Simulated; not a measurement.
# B: a trial structure relaxed, part 2 of 3

Where does this trial cell of B go when cell and atoms are let free?

DFT PBE, scalar-relativistic, plane waves, PAW. The steps go on from the part before.

### Step 4. Relaxation on the finer mesh

The end of the coarse run is the new start.

input.yaml reads:

```yaml
crystal:
  lattice:
    - [1.7269818711, 0.0, 0.0]
    - [0.0, 1.7269818711, 0.0]
    - [0.0, 0.0, 30.79480072]
  atoms:
    - { symbol: B, position: [0.5, 0.5, 0.2128689397] }
    - { symbol: B, position: [0.5, 0.5, 0.3716453153] }
  periodic: [true, true, false]
basis:
  ecutwfc: 420
kpoints:
  mp_grid: { grid: [32, 32, 1] }
hamiltonian:
  xc: pbe
scf:
  occupations: { method: gaussian, width: 0.1 }
output:
  forces: true
  stress: true
  eigenvalues: true
  write_density: true
  write_potential: true
  elf: true
  volumetric_format: npy
relax:
  adjacent_minimum: "off"
  f_tol: 0.01
  max_steps: 80
  cell: { stress_2d_tol: 0.02 }
```

Launch:

```console
$ dft run input.yaml --threads 1 --pin off --max-ram 2560MiB --backend cpu --events-out ev --progress --plain --runs-dir out
```

The program printed:

```text
Warning: crystal.periodic: the lattice vector that does not repeat stood 0.000° off the slab's normal, 30.795 Å along it as the deck builds it. The run solves the slab on a vector along the normal, 33.579 Å long, with every atom where it was (on the deck's vector they left 25.91 Å outside them, and the widest stretch free of ions among them is 4.89 Å). A fractional position that the run reports is one of the run's cell, which starts as this one, and not of the deck's: it goes into a deck with that cell's vectors. The slab on that cell runs as it stands in a deck that lists each atom with its symbol and moment, types crystal.periodic and leaves out crystal.checkpoint, crystal.saddle_side, crystal.structure_sha256, crystal.space_group, crystal.setting, crystal.reduce_to_primitive, crystal.supercell, crystal.defects and each atom's wyckoff. Where those keys changed the vectors of the plane, lay the indices of each lattice_plane and lattice_line anew on these rows. Along the normal they count this vector already. An outside_sphere can name other atoms there (type this run's as sites). In the order of the run's atom list the slab is: crystal.lattice: [[1.7269818711, 0.0, 0.0], [0.0, 1.7269818711, 0.0], [0.0, 0.0, 33.57897369129174]]; position: [0.5, 0.5, 0.19521908673579308]; position: [0.5, 0.5, 0.34083064981086986];
Warning: RAYON_NUM_THREADS=1 ignored (pool sized by the plan → 1); use --threads N
crystal.periodic: the lattice vector that does not repeat stood 0.000° off the slab's normal, 30.795 Å along it as the deck builds it. The run solves the slab on a vector along the normal, 33.579 Å long, with every atom where it was (on the deck's vector they left 25.91 Å outside them, and the widest stretch free of ions among them is 4.89 Å). A fractional position that the run reports is one of the run's cell, which starts as this one, and not of the deck's: it goes into a deck with that cell's vectors. The slab on that cell runs as it stands in a deck that lists each atom with its symbol and moment, types crystal.periodic and leaves out crystal.checkpoint, crystal.saddle_side, crystal.structure_sha256, crystal.space_group, crystal.setting, crystal.reduce_to_primitive, crystal.supercell, crystal.defects and each atom's wyckoff. Where those keys changed the vectors of the plane, lay the indices of each lattice_plane and lattice_line anew on these rows. Along the normal they count this vector already. An outside_sphere can name other atoms there (type this run's as sites). In the order of the run's atom list the slab is: crystal.lattice: [[1.7269818711, 0.0, 0.0], [0.0, 1.7269818711, 0.0], [0.0, 0.0, 33.57897369129174]]; position: [0.5, 0.5, 0.19521908673579308]; position: [0.5, 0.5, 0.34083064981086986];
[... 8 set-up lines as earlier in the session ...]
Crystal: 2 atoms, lattice volume = 100.148 Å³
Basis set: ecut = 420 eV, 1905 PW (Γ), exchange–correlation on 24×24×450 points (8 copies of the dense FFT grid, shifted against one another)
Bands: 7, of which v1, the nominal top of the filled ones, is band 3 counted from 1 (2 counted from 0)
[... 1 set-up line as earlier in the session ...]
Space group: P4/mmm (ITA 123), of the structure as read, at distance tolerance 4.6e-5 Å
k-points: 153 of 1024
[... 6 set-up lines as earlier in the session ...]
SCF iter   1: F=—  HF=-308.535704 eV  |F-HF|=—  |Δ(HF+E_count)|=         —  Δρ=1.83e-3  dr2=9.03e-3  ethr=1.77e-3  ⟨swp⟩=8.7  Hψ=12844  notcnv=0
preconditioner: auto → LDOS  [metal: Δε(μ)=0.022 eV  Ē_g=11.851 eV  σ=0.100 eV  W_gap=0.12  n_scr=18 (ndim 8)  ℏωp=9.1 eV  f_vac=0.714  D(μ)=0.84/eV (n_scr^D=12)  β→1.0]
SCF iter   2: F=—  HF=-308.535190 eV  |F-HF|=—  |Δ(HF+E_count)|=   5.14e-4  Δρ=5.97e-4  dr2=5.68e-4  ethr=1.50e-4  ⟨swp⟩=3.0  Hψ=3104  notcnv=0  defer=47
SCF iter   3: F=—  HF=-308.535488 eV  |F-HF|=—  |Δ(HF+E_count)|=   2.97e-4  Δρ=2.68e-4  dr2=2.12e-4  ethr=9.46e-6  ⟨swp⟩=2.9  Hψ=1946  notcnv=0  defer=47
SCF iter   4: F=—  HF=-308.535467 eV  |F-HF|=—  |Δ(HF+E_count)|=   2.04e-5  Δρ=3.74e-5  dr2=1.22e-6  ethr=3.54e-6  ⟨swp⟩=2.1  Hψ=1329  notcnv=0  defer=47
SCF iter   5: F=—  HF=-308.535470 eV  |F-HF|=—  |Δ(HF+E_count)|=   2.77e-6  Δρ=5.47e-6  dr2=4.58e-8  ethr=2.03e-8  ⟨swp⟩=3.1  Hψ=1935  notcnv=0  defer=47
iter 6 did not close the SCF: its close was put off until two iterations running show no level that it waits for move by more than its bar (scf_convergence_deferred on its scf_iter line)
SCF iter   6: F=-308.535470 eV  HF=-308.535470 eV  |F-HF|=2.24e-8  |Δ(HF+E_count)|=   1.27e-7  Δρ=1.42e-6  dr2=8.89e-10  ethr=7.63e-10  ⟨swp⟩=16.3  Hψ=11544  notcnv=0
SCF iter   7: F=-308.535470 eV  HF=-308.535470 eV  |F-HF|=2.09e-9  |Δ(HF+E_count)|=   2.05e-8  Δρ=1.51e-7  dr2=6.99e-12  ethr=1.48e-11  ⟨swp⟩=7.9  Hψ=6651  notcnv=0
SCF 1 converged in 7 iterations: F = -308.535470 eV  dr2 = 6.99e-12
relax step   1: F+E_penalty+E_count = -308.53547009 eV  Δ(F+E_penalty+E_count) = +0.000e0 eV  max|allowed force component| = 4.138e-4 eV/Å  Δτ_max = 0.0000 Å  P = +5.357 N/m  Ω = 100.148 Å³  fix = [c, alpha, beta]  reactions: c +0.000 N/m  (7 SCF iters, dr2 threshold 1.00e-7 eV, accepted)
Crystal: 2 atoms, lattice volume = 101.344 Å³
Basis set: ecut = 420 eV, 1921 PW (Γ), exchange–correlation on 24×24×450 points (8 copies of the dense FFT grid, shifted against one another)
[... 2 set-up lines as earlier in the session ...]
iter 1 solved again at ethr=2.08e-5 eV; its pass at ethr=3.10e-3 eV (dr2=1.25e-3 eV) is discarded
SCF iter   1: F=—  HF=-308.544953 eV  |F-HF|=—  |Δ(HF+E_count)|=         —  Δρ=7.63e-4  dr2=1.30e-3  ethr=2.08e-5  ⟨swp⟩=2.6  Hψ=12076  notcnv=0
preconditioner: auto → LDOS  [metal: Δε(μ)=0.058 eV  Ē_g=11.650 eV  σ=0.100 eV  W_gap=0.32  n_scr=18 (ndim 8)  ℏωp=9.0 eV  f_vac=0.716  D(μ)=0.78/eV (n_scr^D=12)  β→1.0]
SCF iter   2: F=—  HF=-308.544409 eV  |F-HF|=—  |Δ(HF+E_count)|=   5.44e-4  Δρ=2.80e-4  dr2=1.12e-4  ethr=2.08e-5  ⟨swp⟩=2.6  Hψ=1674  notcnv=0
SCF iter   3: F=—  HF=-308.544442 eV  |F-HF|=—  |Δ(HF+E_count)|=   3.30e-5  Δρ=1.00e-4  dr2=3.02e-5  ethr=1.87e-6  ⟨swp⟩=3.1  Hψ=1920  notcnv=0
SCF iter   4: F=—  HF=-308.544441 eV  |F-HF|=—  |Δ(HF+E_count)|=   8.47e-7  Δρ=3.71e-5  dr2=4.43e-6  ethr=5.03e-7  ⟨swp⟩=1.5  Hψ=1244  notcnv=0
iter 5 did not close the SCF: its close was put off until two iterations running show no level that it waits for move by more than its bar (scf_convergence_deferred on its scf_iter line)
SCF iter   5: F=-308.544441 eV  HF=-308.544441 eV  |F-HF|=3.08e-9  |Δ(HF+E_count)|=   7.53e-8  Δρ=6.88e-6  dr2=1.10e-7  ethr=3.33e-9  ⟨swp⟩=15.4  Hψ=12272  notcnv=0
SCF iter   6: F=-308.544441 eV  HF=-308.544441 eV  |F-HF|=1.99e-8  |Δ(HF+E_count)|=   3.56e-8  Δρ=1.17e-6  dr2=1.33e-9  ethr=1.83e-9  ⟨swp⟩=10.0  Hψ=7561  notcnv=0
SCF 2 converged in 6 iterations: F = -308.544441 eV  dr2 = 1.33e-9
relax step   2: F+E_penalty+E_count = -308.54444086 eV  Δ(F+E_penalty+E_count) = -8.971e-3 eV  max|allowed force component| = 1.570e-4 eV/Å  Δτ_max = 0.0041 Å  P = +3.075 N/m  Ω = 101.344 Å³  energy of the carried Pulay correction = -3.772e-4 eV  fix = [c, alpha, beta]  reactions: c +0.000 N/m  (6 SCF iters, dr2 threshold 2.00e-7 eV, accepted)
Crystal: 2 atoms, lattice volume = 102.988 Å³
Basis set: ecut = 420 eV, 1953 PW (Γ), exchange–correlation on 24×24×450 points (8 copies of the dense FFT grid, shifted against one another)
iter 1 solved again at ethr=3.32e-5 eV; its pass at ethr=3.10e-3 eV (dr2=1.99e-3 eV) is discarded
SCF iter   1: F=—  HF=-308.549631 eV  |F-HF|=—  |Δ(HF+E_count)|=         —  Δρ=9.51e-4  dr2=2.06e-3  ethr=3.32e-5  ⟨swp⟩=2.4  Hψ=12175  notcnv=0
preconditioner: auto → LDOS  [metal: Δε(μ)=0.084 eV  Ē_g=11.494 eV  σ=0.100 eV  W_gap=0.43  n_scr=18 (ndim 8)  ℏωp=9.0 eV  f_vac=0.716  D(μ)=0.77/eV (n_scr^D=12)  β→1.0]
SCF iter   2: F=—  HF=-308.548715 eV  |F-HF|=—  |Δ(HF+E_count)|=   9.16e-4  Δρ=3.03e-4  dr2=1.04e-4  ethr=3.32e-5  ⟨swp⟩=2.5  Hψ=1683  notcnv=0
SCF iter   3: F=—  HF=-308.548775 eV  |F-HF|=—  |Δ(HF+E_count)|=   6.08e-5  Δρ=1.09e-4  dr2=3.78e-5  ethr=1.73e-6  ⟨swp⟩=3.0  Hψ=2017  notcnv=0
SCF iter   4: F=—  HF=-308.548773 eV  |F-HF|=—  |Δ(HF+E_count)|=   2.56e-6  Δρ=3.41e-5  dr2=3.62e-6  ethr=6.30e-7  ⟨swp⟩=1.6  Hψ=1255  notcnv=0
iter 5 did not close the SCF: its close was put off until two iterations running show no level that it waits for move by more than its bar (scf_convergence_deferred on its scf_iter line)
SCF iter   5: F=-308.548773 eV  HF=-308.548773 eV  |F-HF|=1.24e-8  |Δ(HF+E_count)|=   2.48e-7  Δρ=6.85e-6  dr2=1.16e-7  ethr=3.33e-9  ⟨swp⟩=15.2  Hψ=12066  notcnv=0
SCF iter   6: F=-308.548773 eV  HF=-308.548773 eV  |F-HF|=1.37e-8  |Δ(HF+E_count)|=   5.68e-8  Δρ=1.25e-6  dr2=2.11e-9  ethr=1.93e-9  ⟨swp⟩=10.0  Hψ=7672  notcnv=0
SCF 3 converged in 6 iterations: F = -308.548773 eV  dr2 = 2.11e-9
relax step   3: F+E_penalty+E_count = -308.54877307 eV  Δ(F+E_penalty+E_count) = -4.332e-3 eV  max|allowed force component| = 7.099e-4 eV/Å  Δτ_max = 0.0036 Å  P = +0.129 N/m  Ω = 102.988 Å³  energy of the carried Pulay correction = -8.889e-4 eV  fix = [c, alpha, beta]  reactions: c +0.000 N/m  (6 SCF iters, dr2 threshold 2.00e-7 eV, accepted)
[... from here on, the SCF cycles and remarks between the steps are left out ...]
relax step   4: F+E_penalty+E_count = -308.54876990 eV  Δ(F+E_penalty+E_count) = +3.179e-6 eV  max|allowed force component| = 7.000e-4 eV/Å  Δτ_max = 0.0078 Å  P = +0.003 N/m  Ω = 103.064 Å³  energy of the carried Pulay correction = -9.121e-4 eV  fix = [c, alpha, beta]  reactions: c +0.000 N/m  (7 SCF iters, accepted)
relax step   5: F+E_penalty+E_count = -308.54877418 eV  Δ(F+E_penalty+E_count) = -4.283e-6 eV  max|allowed force component| = 6.610e-4 eV/Å  Δτ_max = 0.0159 Å  P = -0.069 N/m  Ω = 103.111 Å³  energy of the carried Pulay correction = -9.266e-4 eV  fix = [c, alpha, beta]  reactions: c +0.000 N/m  (9 SCF iters, accepted)
relax step   6: F+E_penalty+E_count = -308.54879466 eV  Δ(F+E_penalty+E_count) = -2.048e-5 eV  max|allowed force component| = 4.210e-4 eV/Å  Δτ_max = 0.0569 Å  P = -0.171 N/m  Ω = 103.190 Å³  energy of the carried Pulay correction = -9.509e-4 eV  fix = [c, alpha, beta]  reactions: c +0.000 N/m  (9 SCF iters, accepted)
relax step   7: F+E_penalty+E_count = -308.54881931 eV  Δ(F+E_penalty+E_count) = -2.464e-5 eV  max|allowed force component| = 1.047e-4 eV/Å  Δτ_max = 0.0470 Å  P = -0.146 N/m  Ω = 103.191 Å³  energy of the carried Pulay correction = -9.513e-4 eV  fix = [c, alpha, beta]  reactions: c +0.000 N/m  (8 SCF iters, accepted)
relax step   8: F+E_penalty+E_count = -308.54884615 eV  Δ(F+E_penalty+E_count) = -2.685e-5 eV  max|allowed force component| = 7.701e-6 eV/Å  Δτ_max = 0.0111 Å  P = -0.050 N/m  Ω = 103.138 Å³  energy of the carried Pulay correction = -9.351e-4 eV  fix = [c, alpha, beta]  reactions: c +0.000 N/m  (7 SCF iters, accepted)
relax step   9: F+E_penalty+E_count = -308.54885696 eV  Δ(F+E_penalty+E_count) = -1.081e-5 eV  max|allowed force component| = 2.856e-6 eV/Å  Δτ_max = 0.0032 Å  P = +0.000 N/m  Ω = 103.108 Å³  energy of the carried Pulay correction = -9.257e-4 eV  fix = [c, alpha, beta]  reactions: c +0.000 N/m  (8 SCF iters, accepted)
relax step  10: F+E_penalty+E_count = -308.54987558 eV  Δ(F+E_penalty+E_count) = -1.019e-3 eV  max|allowed force component| = 6.193e-6 eV/Å  Δτ_max = 0.0000 Å  P = +0.032 N/m  Ω = 103.108 Å³  fix = [c, alpha, beta]  reactions: c +0.000 N/m  stress off target by 3.17e-2 N/m on what of the cell is left free  SCF on the basis re-selected at this cell (its energy is not comparable with the rows above)  (5 SCF iters)
relax step  11: F+E_penalty+E_count = -308.54987092 eV  Δ(F+E_penalty+E_count) = +4.664e-6 eV  max|allowed force component| = 1.746e-7 eV/Å  Δτ_max = 0.0020 Å  P = +0.000 N/m  Ω = 103.127 Å³  energy of the carried Pulay correction = -5.243e-6 eV  fix = [c, alpha, beta]  reactions: c +0.000 N/m  (8 SCF iters, accepted)
iter 1 solved again at ethr=1.98e-7 eV; its pass at ethr=3.10e-3 eV (dr2=1.19e-5 eV) is discarded
SCF iter   1: F=—  HF=-308.549877 eV  |F-HF|=—  |Δ(HF+E_count)|=         —  Δρ=3.71e-7  dr2=3.82e-11  ethr=1.98e-7  ⟨swp⟩=4.9  Hψ=16748  notcnv=0
eigensolver tolerance schedule: the retry pair's looser diagonalisation over-reported the residual by 310939.30 of it (diagonalisation noise at an unbounded share of the residual, at the tolerance the schedule requests for it); recorded, not acted on — ethr = c·dr2/N_el stays at c = 1.0e-1
SCF iter   2: F=—  HF=-308.549873 eV  |F-HF|=—  |Δ(HF+E_count)|=   4.27e-6  Δρ=2.89e-7  dr2=2.64e-11  ethr=1.00e-12  ⟨swp⟩=5.8  Hψ=3224  notcnv=0
SCF iter   3: F=—  HF=-308.549873 eV  |F-HF|=—  |Δ(HF+E_count)|=  2.26e-10  Δρ=1.46e-7  dr2=7.81e-12  ethr=1.00e-12  ⟨swp⟩=1.5  Hψ=1179  notcnv=0
SCF iter   4: F=-308.549873 eV  HF=-308.549873 eV  |F-HF|=1.42e-12  |Δ(HF+E_count)|=  3.13e-11  Δρ=6.14e-8  dr2=1.25e-12  ethr=1.00e-12  ⟨swp⟩=10.2  Hψ=8283  notcnv=0
SCF 12 converged in 4 iterations: F = -308.549873 eV  dr2 = 1.25e-12
relax step  12: F+E_penalty+E_count = -308.54987322 eV  Δ(F+E_penalty+E_count) = -2.298e-6 eV  max|allowed force component| = 2.340e-7 eV/Å  Δτ_max = 0.0000 Å  P = +0.000 N/m  Ω = 103.127 Å³  fix = [c, alpha, beta]  reactions: c +0.000 N/m  stress off target by 1.80e-4 N/m on what of the cell is left free  SCF on the basis re-selected at this cell (its energy is not comparable with the rows above)  (4 SCF iters)
basis re-selected at this cell: Δ(F+E_penalty+E_count) = -2.298e-6 eV, ΔP = +0.000 N/m vs the last step (what re-selecting the basis moved, of the pressure what is left beyond the Pulay correction that the steps carried, after the strain that the cell walked since its last selection, with what the two solves' SCF thresholds leave and, on support functions, any second-order correction that the steps lacked; it is no measure of the basis error at this ecutwfc). This SCF's stress stands 1.80e-4 N/m from its target on what of the cell is left free (relax.cell.stress_2d_tol is 2.00e-2 N/m) and its largest allowed force component is 2.34e-7 eV/Å (relax.f_tol is 1.00e-2 eV/Å): within both
WARN: The input density's exchange-correlation potential varies sharply where the density is thin. Do not read a vacuum level from v_tot or v_xc, or from such a field of the output density. On a cell that repeats whose density bears no net charge and no dipole along the vacuum's axis use v_es (v_loc + v_h of the components); under efield.dipole_correction with no amplitude use v_es + v_field, which holds any external_charges[].barrier, or the levels of the report's work_function block, which leave it out; under a non-zero efield.amplitude the vacuum is tilted and has no level; on a cell that repeats and bears such a dipole with no correction it is tilted too, and efield.dipole_correction with no amplitude gives each side of its ramp a level where efield: is served; in a cell that repeats whose density bears a net charge (total_charge, or a fill off its count) it is curved and has none; of a slab under crystal.periodic whose density bears no net charge use v_es, which has a level on each side, short of where the two are joined; of another it falls or rises all the way out and has none; of a slab beside external_charges read slab_vacuum_level instead, which it has where they leave it neutral. The grid or the basis barely resolves most such structure, and the values can differ between equally converged runs; as a rule a tighter scf.convergence.dr2_threshold does not remove it. Where the density itself ripples (under the LDA too) a higher basis.ecutwfc lessens it. The files hold the spikes' plane waves up to the density's cutoff. Files: v_tot and the like, and their columns of v_z.tsv (output.write_potential); v_xc and the like, and their columns of v_comp_z.tsv (output.write_potential_components); where files of the output density stand in their place, no point of their own thin density is over the threshold below, and this is of outcome.potential() and, of a run that writes arrays (npy), the arrays of these names. Measured: with its Gaussian average of σ = 0.25 Å subtracted twice, the exchange-correlation potential is over 0.1 eV at 3 of the grid points where the equally averaged density (valence and model cores) is under 1e-3 e/Å³, and 0.177 eV at the most among them, at an averaged density of 6.3e-9 e/Å³. See output.write_potential in the manual, Limitations
SCF converged after 4 iterations
Free energy (F): -308.549873 eV
Harris-Foulkes:  -308.549873 eV  (|F-HF|=1.42e-12)
Internal energy: -308.545952 eV  (E = F + TS)
E sigma→0 (E₀):  -308.547913 eV
Entropy (-TS):   -0.003921 eV (-1.960 meV/atom)
Fermi energy:    -4.952363 eV
--- Per-component energies (eV) ---
  E_band       = -65.719278
  E_kinetic    = 90.010721
  E_local      = -6195.281697  (includes V_loc(G=0)·N_el)
  E_nonlocal   = 25.823023
  E_hartree    = 3045.719597
  E_xc         = -61.438700
  E_vxc        = -72.469118  (∫ρ·V_xc dr)
  E_paw        = -157.077276  (= ΣΔE_a)
  E_vpaw       = -5.241380  (= ΣTr[D̂ρ^β])
  E_aug_tail   = -0.000004  (compensation charges beyond the density's cutoff)
  E_ewald      = 2943.698383
  E_smearing   = -0.003921  (= −TS)
  E_closure    = 0.000000  (closes the sum)
  Σ components = -308.549873   (vs F -308.549873, Δ=0.00e0)
--- Forces (eV/Å), atoms counted from 1 ---
  atom   1  B      0.00000000     0.00000000    -0.00000023
  atom   2  B      0.00000000     0.00000000     0.00000023
  max |Σ_I F_I| component: 1.66e-24 eV/Å
--- 2D stress c σ (N/m, compression-positive) ---
        0.000180      -0.000000       0.000000
       -0.000000       0.000180       0.000000
        0.000000       0.000000       0.000000
  P = ½ c Tr σ = 0.0002 N/m
--- Band table (eV; the first three rows and the last of 153) ---
  k-point 0: bands = ["-18.5271", "-18.4984", "-9.8900", "-9.5903", "-1.2274 (-1.2274°)", "-0.6379", "0.1696"]
  k-point 1: bands = ["-18.4926", "-18.4641", "-9.8449", "-9.5454", "-1.1828 (-1.1829°)", "-0.5915", "0.2163"]
  k-point 2: bands = ["-18.3893", "-18.3610", "-9.7097", "-9.4111", "-1.0495 (-1.0496°)", "-0.4522", "0.3561"]
  k-point 152: bands = ["-4.6587", "-4.6587", "-4.6563", "-4.6563", "6.1268", "6.1765", "7.0161"]
  ° read free of the cell's end (the report's vacuum.weakly_bound_levels)
--- Relaxed structure (10 steps of the walk, 10 accepted, 2 SCFs on fresh bases) ---
  F+E_penalty+E_count = -308.54987322 eV   max|allowed force component| = 2.340e-7 eV/Å   (the final SCF, on the basis selected at the relaxed cell)
  cell:  # Å, volume = 103.1270 Å³
    - [1.7524776446669026, 0.0, 0.0]
    - [0.0, 1.7524776446669026, 0.0]
    - [0.0, 0.0, 33.57897369129174]
  atoms:
    - { symbol: B, position: [0.49999999999999994, 0.49999999999999994, 0.19954365516130151] }
    - { symbol: B, position: [0.49999999999999994, 0.49999999999999994, 0.33650608138536137] }
```

Wall time 4.4 min (1 thread of Arm Neoverse N1, shared host); peak memory 0.44 GiB.

Relaxation path:

| step | energy from step 1 (eV/cell) | largest force component (eV/Å) | area (Å²) |
| --- | --- | --- | --- |
| 1 | 0.0000 | 0.0004 | 2.982 |
| 2 | -0.0090 | 0.0002 | 3.018 |
| 3 | -0.0133 | 0.0007 | 3.067 |
| 4 | -0.0133 | 0.0007 | 3.069 |
| 5 | -0.0133 | 0.0007 | 3.071 |
| 6 | -0.0133 | 0.0004 | 3.073 |
| 7 | -0.0133 | 0.0001 | 3.073 |
| 8 | -0.0134 | 0.0000 | 3.072 |
| 9 | -0.0134 | 0.0000 | 3.071 |
| 10 | -0.0144 | 0.0000 | 3.071 |
| 11 | -0.0144 | 0.0000 | 3.071 |
| 12 | -0.0144 | 0.0000 | 3.071 |

Step 1 is the start. The plane-wave basis is chosen anew at steps 10, 12, where the geometry repeats and the energy can jump. The program itself set the box along c to 33.6 Å, to cut off the images.

|  | before | after |
| --- | --- | --- |
| a (Å) | 1.727 | 1.752 |
| b (Å) | 1.727 | 1.752 |
| γ (°) | 90.0 | 90.0 |
| area (Å²/atom) | 1.49 | 1.54 |
| thickness between outermost nuclei (Å) | 4.89 | 4.60 |
| shortest distance (Å) | 1.727 | 1.752 |
| layer group | p4/mmm (No. 61) | p4/mmm (No. 61) |

Density in a lattice plane of the grid's cell (edges 1.75 and 33.58 Å, at 0.500 of the third edge), which holds B.

Values in e/Å³, 12 rows by 6 columns:
```
0.00 0.00 0.00 0.00 0.00 0.00
0.00 0.00 0.00 0.00 0.00 0.00
0.00 0.00 0.00 0.00 0.00 0.00
0.00 0.00 0.00 0.00 0.00 0.00
0.00 0.00 0.00 0.00 0.00 0.00
0.00 0.00 0.00 0.00 0.00 0.00
0.00 0.00 0.00 0.00 0.00 0.00
0.73 0.77 0.62 0.39 0.62 0.77
0.02 0.02 0.02 0.02 0.02 0.02
0.11 0.12 0.13 0.14 0.13 0.12
0.00 0.00 0.00 0.00 0.00 0.00
0.00 0.00 0.00 0.00 0.00 0.00
```
Columns run along the first of these edges and rows up along the second, over one cell in 6 and 12 even steps from the bottom left corner. Atoms in the plane (fractional): B at (0.50, 0.20), B at (0.50, 0.34).

ELF in the same plane.

Values, 12 rows by 6 columns:
```
0.00 0.00 0.00 0.00 0.00 0.00
0.00 0.00 0.00 0.00 0.00 0.00
0.00 0.00 0.00 0.00 0.00 0.00
0.00 0.00 0.00 0.00 0.00 0.00
0.00 0.00 0.00 0.00 0.00 0.00
0.00 0.00 0.00 0.00 0.00 0.00
0.01 0.01 0.01 0.01 0.01 0.01
0.84 0.68 0.14 0.00 0.14 0.68
0.09 0.10 0.13 0.14 0.13 0.10
0.44 0.47 0.52 0.54 0.52 0.47
0.00 0.00 0.00 0.00 0.00 0.00
0.00 0.00 0.00 0.00 0.00 0.00
```
Columns run along the first of these edges and rows up along the second, over one cell in 6 and 12 even steps from the bottom left corner. Atoms in the plane (fractional): B at (0.50, 0.20), B at (0.50, 0.34).

Both are smooth fields of the valence electrons: close to the nuclei they are not physical.

Outside the cores ELF peaks at 0.84 on the B–B line, 0.9 Å from B.

### Step 5. The same system, input altered

input.yaml reads:

```yaml
crystal:
  lattice:
    - [1.7524776447, 0.0, 0.0]
    - [0.0, 1.7524776447, 0.0]
    - [0.0, 0.0, 33.5789736913]
  atoms:
    - { symbol: B, position: [0.5, 0.5, 0.1995436552] }
    - { symbol: B, position: [0.5, 0.5, 0.3365060814] }
  periodic: [true, true, false]
basis:
  ecutwfc: 420
kpoints:
  mp_grid: { grid: [32, 32, 1] }
hamiltonian:
  xc: pbe
scf:
  occupations: { method: gaussian, width: 0.1 }
  max_iter: 100
output:
  forces: true
  eigenvalues: true
  stress: true
total_charge: 6
```

Launch:

```console
$ dft run input.yaml --threads 1 --pin off --max-ram 2560MiB --backend cpu --events-out ev --progress --plain --runs-dir out
```

The program printed:

```text
Error: inconsistent input (total_charge): 6 leaves 0.000 electrons of the 6 valence electrons — a charged cell must keep at least one electron
```

It took 0.06 s on 1 thread of Arm Neoverse N1, shared host; peak memory 0.061 GiB.

(Continued in part 3 of 3.)
